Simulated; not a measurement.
# Sc2Al: a trial structure relaxed, part 2 of 2

Aim: relax a trial structure of Sc2Al and see where it ends.

DFT PBE, scalar-relativistic, plane waves, PAW.

### Step 4. Spin check on a coarse mesh

File input.yaml:

```yaml
crystal:
  lattice:
    - [5.721835225, 0.0, 0.0]
    - [-2.8609176125, 4.9552546611, 0.0]
    - [0.0, 0.0, 7.7394343171]
  atoms:
    - { symbol: Sc, position: [0.5, 0.0, 0.5], spin: 1.0 }
    - { symbol: Sc, position: [0.0, 0.5, 0.5], spin: 1.0 }
    - { symbol: Sc, position: [0.5, 0.5, 0.5], spin: 1.0 }
    - { symbol: Sc, position: [0.0, 0.0, 0.0], spin: 1.0 }
    - { symbol: Al, position: [0.0, 0.0, 0.6589558549] }
    - { symbol: Al, position: [0.0, 0.0, 0.3410441451] }
basis:
  ecutwfc: 420
kpoints:
  mp_grid: { grid: [6, 6, 2] }
hamiltonian:
  xc: pbe
scf:
  occupations: { method: gaussian, width: 0.1 }
  lower_state_search: "off"
output:
  forces: true
  stress: true
  eigenvalues: true
  populations: true
magnetization:
  spin_polarized: true
```

Command:

```sh
dft run input.yaml --threads 1 --pin off --max-ram 2560MiB --backend cpu --events-out ev --progress --plain --runs-dir out
```

Standard output, cut to the lines that bear on the results:

```text
[...]
SCF converged after 31 iterations
Magnetization: -0.0002 μB (24.9999 up, 25.0001 down)
Absolute magnetization: 0.0003 μB (∫|ρ↑−ρ↓|, with the PAW one-centre terms)
Spin contamination: 0.0000 ħ² per cell (⟨S²⟩ above its minimum at these occupations)
Per-site moments (μB) at R_I (Å): [(-4.391592856776062e-5, 1.1801285151540295), (-4.391592856783435e-5, 1.1801285151540295), (-4.3915928567746785e-5, 1.1801285151540295), (2.4867302331659156e-5, 1.0887891135961008), (1.3421628991049908e-6, 1.0149384286115484), (1.3421628990535473e-6, [...]
Free energy (F): -9613.159068 eV
[...]
E sigma→0 (E₀):  -9613.136262 eV
Entropy (-TS):   -0.045613 eV (-7.602 meV/atom)
Fermi energy:    3.980550 eV
[...]
--- Forces (eV/Å), atoms counted from 1 ---
  atom   1  Sc     0.00000000    -0.00000000     0.00000000
  atom   2  Sc     0.00000000     0.00000000     0.00000000
  atom   3  Sc    -0.00000000     0.00000000     0.00000000
  atom   4  Sc     0.00000000    -0.00000000     0.00000000
  atom   5  Al     0.00000000     0.00000000    -0.10372160
  atom   6  Al     0.00000000     0.00000000     0.10372160
[...]
--- Stress (GPa, compression-positive) ---
       -0.070651       0.000000       0.000000
        0.000000      -0.070651       0.000000
        0.000000       0.000000      -0.257874
  P = ⅓ Tr σ = -0.1331 GPa (-1.331 kbar)
--- Band table (eV; the first three rows and the last of 28) ---
[...]
--- Löwdin populations: 6 sites ---
  site symbol       q [e]    m [muB]
     0     Sc     10.5241    -0.0001
     1     Sc     10.5241    -0.0001
     2     Sc     10.5241    -0.0001
     3     Sc     10.1145     0.0000
     4     Al      4.0175     0.0000
     5     Al      4.0175     0.0000
  spilling = 0.005562 (of n_electrons = 50.000000)
```

It took 30 s on 1 thread of Intel Xeon Platinum 8488C (Sapphire Rapids), shared host; peak memory 0.6 GiB.

By site:

```tsv
atom	Löwdin electrons
Sc1	10.52
Sc2	10.52
Sc3	10.52
Sc4	10.11
Al5	4.02
Al6	4.02
```

The Löwdin counts miss 0.28 of the 50 electrons, which the atomic orbitals do not span, so they are no charges.

The same cell is solved with trial moments on Sc. The largest site moment that stays is 0.00 μB and the cell's total 0.00 μB. The workflow keeps spin only above 0.25 μB on a site, so the next run goes without spin.

### Step 5. Relaxation on the finer mesh

The end of the coarse run is made exact in the group found at a tolerance of 0.06 Å and reduced to its primitive cell.

File input.yaml:

```yaml
crystal:
  lattice:
    - [5.721835225, 0.0, 0.0]
    - [-2.8609176125, 4.9552546611, 0.0]
    - [0.0, 0.0, 7.7394343171]
  atoms:
    - { symbol: Sc, position: [0.5, 0.0, 0.5] }
    - { symbol: Sc, position: [0.0, 0.5, 0.5] }
    - { symbol: Sc, position: [0.5, 0.5, 0.5] }
    - { symbol: Sc, position: [0.0, 0.0, 0.0] }
    - { symbol: Al, position: [0.0, 0.0, 0.6589558549] }
    - { symbol: Al, position: [0.0, 0.0, 0.3410441451] }
basis:
  ecutwfc: 420
kpoints:
  mp_grid: { grid: [12, 12, 6] }
hamiltonian:
  xc: pbe
scf:
  occupations: { method: gaussian, width: 0.1 }
output:
  forces: true
  stress: true
  eigenvalues: true
relax:
  adjacent_minimum: "off"
  f_tol: 0.01
  max_steps: 80
  cell: { stress_tol: 0.05 }
```

Command:

```sh
dft run input.yaml --threads 1 --pin off --max-ram 2560MiB --backend cpu --events-out ev --progress --plain --runs-dir out
```

Standard output, cut to the lines that bear on the results:

```text
Warning: RAYON_NUM_THREADS=1 ignored (pool sized by the plan → 1); use --threads N
[...]
Pseudopotentials: kind: paw
Pseudopotential: Sc, paw, valence charge 11, recommended cutoff 420 eV (normal), Sc.paw
Pseudopotential: Al, paw, valence charge 3, recommended cutoff 420 eV (normal), Al.paw
Functional definition: PBE
[...]
Crystal: 6 atoms, lattice volume = 219.437 Å³
Basis set: ecut = 420 eV, 4261 PW (Γ), exchange–correlation on 80×80×108 points (8 copies of the dense FFT grid, shifted against one another)
Bands: 31, of which v1, the nominal top of the filled ones, is band 25 counted from 1 (24 counted from 0)
Symmetry: 24 space group operations
Space group: P6/mmm (ITA 191), of the structure as read, at distance tolerance 6.0e-5 Å
k-points: 76 of 864
[...]
SCF iter   1: F=—  HF=-9613.273366 eV  |F-HF|=—  |Δ(HF+E_count)|=         —  Δρ=6.65e-3  dr2=1.83e-1  ethr=1.77e-3  ⟨swp⟩=6.8  Hψ=10609  notcnv=0
[...]
        0.000000       0.006618       0.000000
        0.000000       0.000000      -0.000441
  P = ⅓ Tr σ = 0.0043 GPa (0.043 kbar)
--- Band table (eV; the first three rows and the last of 76) ---
[...]
--- Relaxed structure (2 steps of the walk, 2 accepted, 1 SCFs on fresh bases) ---
  F+E_penalty+E_count = -9613.25928738 eV   max|allowed force component| = 1.075e-3 eV/Å   (the final SCF, on the basis selected at the relaxed cell)
  cell:  # Å, volume = 218.9528 Å³
    - [5.716252516445207, 0.0, 0.0]
    - [-2.8581262582226037, 4.950419893688274, 0.0]
    - [0.0, 0.0, 7.737436804475138]
  atoms:
    - { symbol: Sc, position: [0.5, -4.2172761597833776e-39, 0.49999999999999994] }
    - { symbol: Sc, position: [0.0, 0.5, 0.49999999999999994] }
    - { symbol: Sc, position: [0.5, 0.5, 0.49999999999999994] }
    - { symbol: Sc, position: [2.698542389288869e-37, 2.1086380798916845e-38, 2.3348006414585945e-21] }
    - { symbol: Al, position: [1.0380714230536784e-37, -4.2172761597833776e-39, 0.6590358717387017] }
    - { symbol: Al, position: [5.086656536445713e-37, 8.054997465186236e-37, 0.3409641282612981] }
```

Run time: 70 s. Hardware: 1 thread of Intel Xeon Platinum 8488C (Sapphire Rapids), shared host; peak memory 0.76 GiB.

The steps of the relaxation:

| step | energy from step 1 (eV/cell) | largest force component (eV/Å) | pressure (GPa) | volume (Å³) |
| --- | --- | --- | --- | --- |
| 1 | 0.0000 | 0.0064 | -0.05 | 219.44 |
| 2 | -0.0001 | 0.0011 | 0.00 | 218.95 |
| 3 | -0.0001 | 0.0011 | 0.00 | 218.95 |

Step 1 is the start. Step 3 repeats the geometry before it on a plane-wave basis chosen anew for that cell, so its energy need not be comparable with the rows above.

|  | before | after | change |
| --- | --- | --- | --- |
| a (Å) | 5.722 | 5.716 | -0.1 % |
| b (Å) | 5.722 | 5.716 | -0.1 % |
| c (Å) | 7.739 | 7.737 | 0.0 % |
| volume (Å³/atom) | 36.57 | 36.49 | -0.2 % |
| shortest distance (Å) | 2.460 | 2.461 | 0.0 % |
| space group (0.01 Å) | P6/mmm | P6/mmm | same |

Forces and stress were held to the start's 24 operations: a distortion of lower symmetry was not tested.

### Step 6. Results

What follows sums up all 2 parts. Changes of volume or cell count from the first structure of part 1.

| quantity | value |
| --- | --- |
| symmetry at the end (tolerance 0.05 Å) | space group P6/mmm (No. 191) |
| conventional cell | a = 5.716 Å, b = 5.716 Å, c = 7.737 Å, α = 90.00°, β = 90.00°, γ = 120.00° |
| volume | 36.49 Å³/atom |
| energy over the elements | +0.84 eV/atom |
| gap on the mesh | none (metal) |

In words: The space group P6/mmm (No. 191) is kept, and the volume per atom grows by 88.3 % from the first guess. With a positive formation energy it can't be a ground state. No finished test with a distortion of lower symmetry is shown, so the end may be a saddle point. Other magnetic orders were not searched.
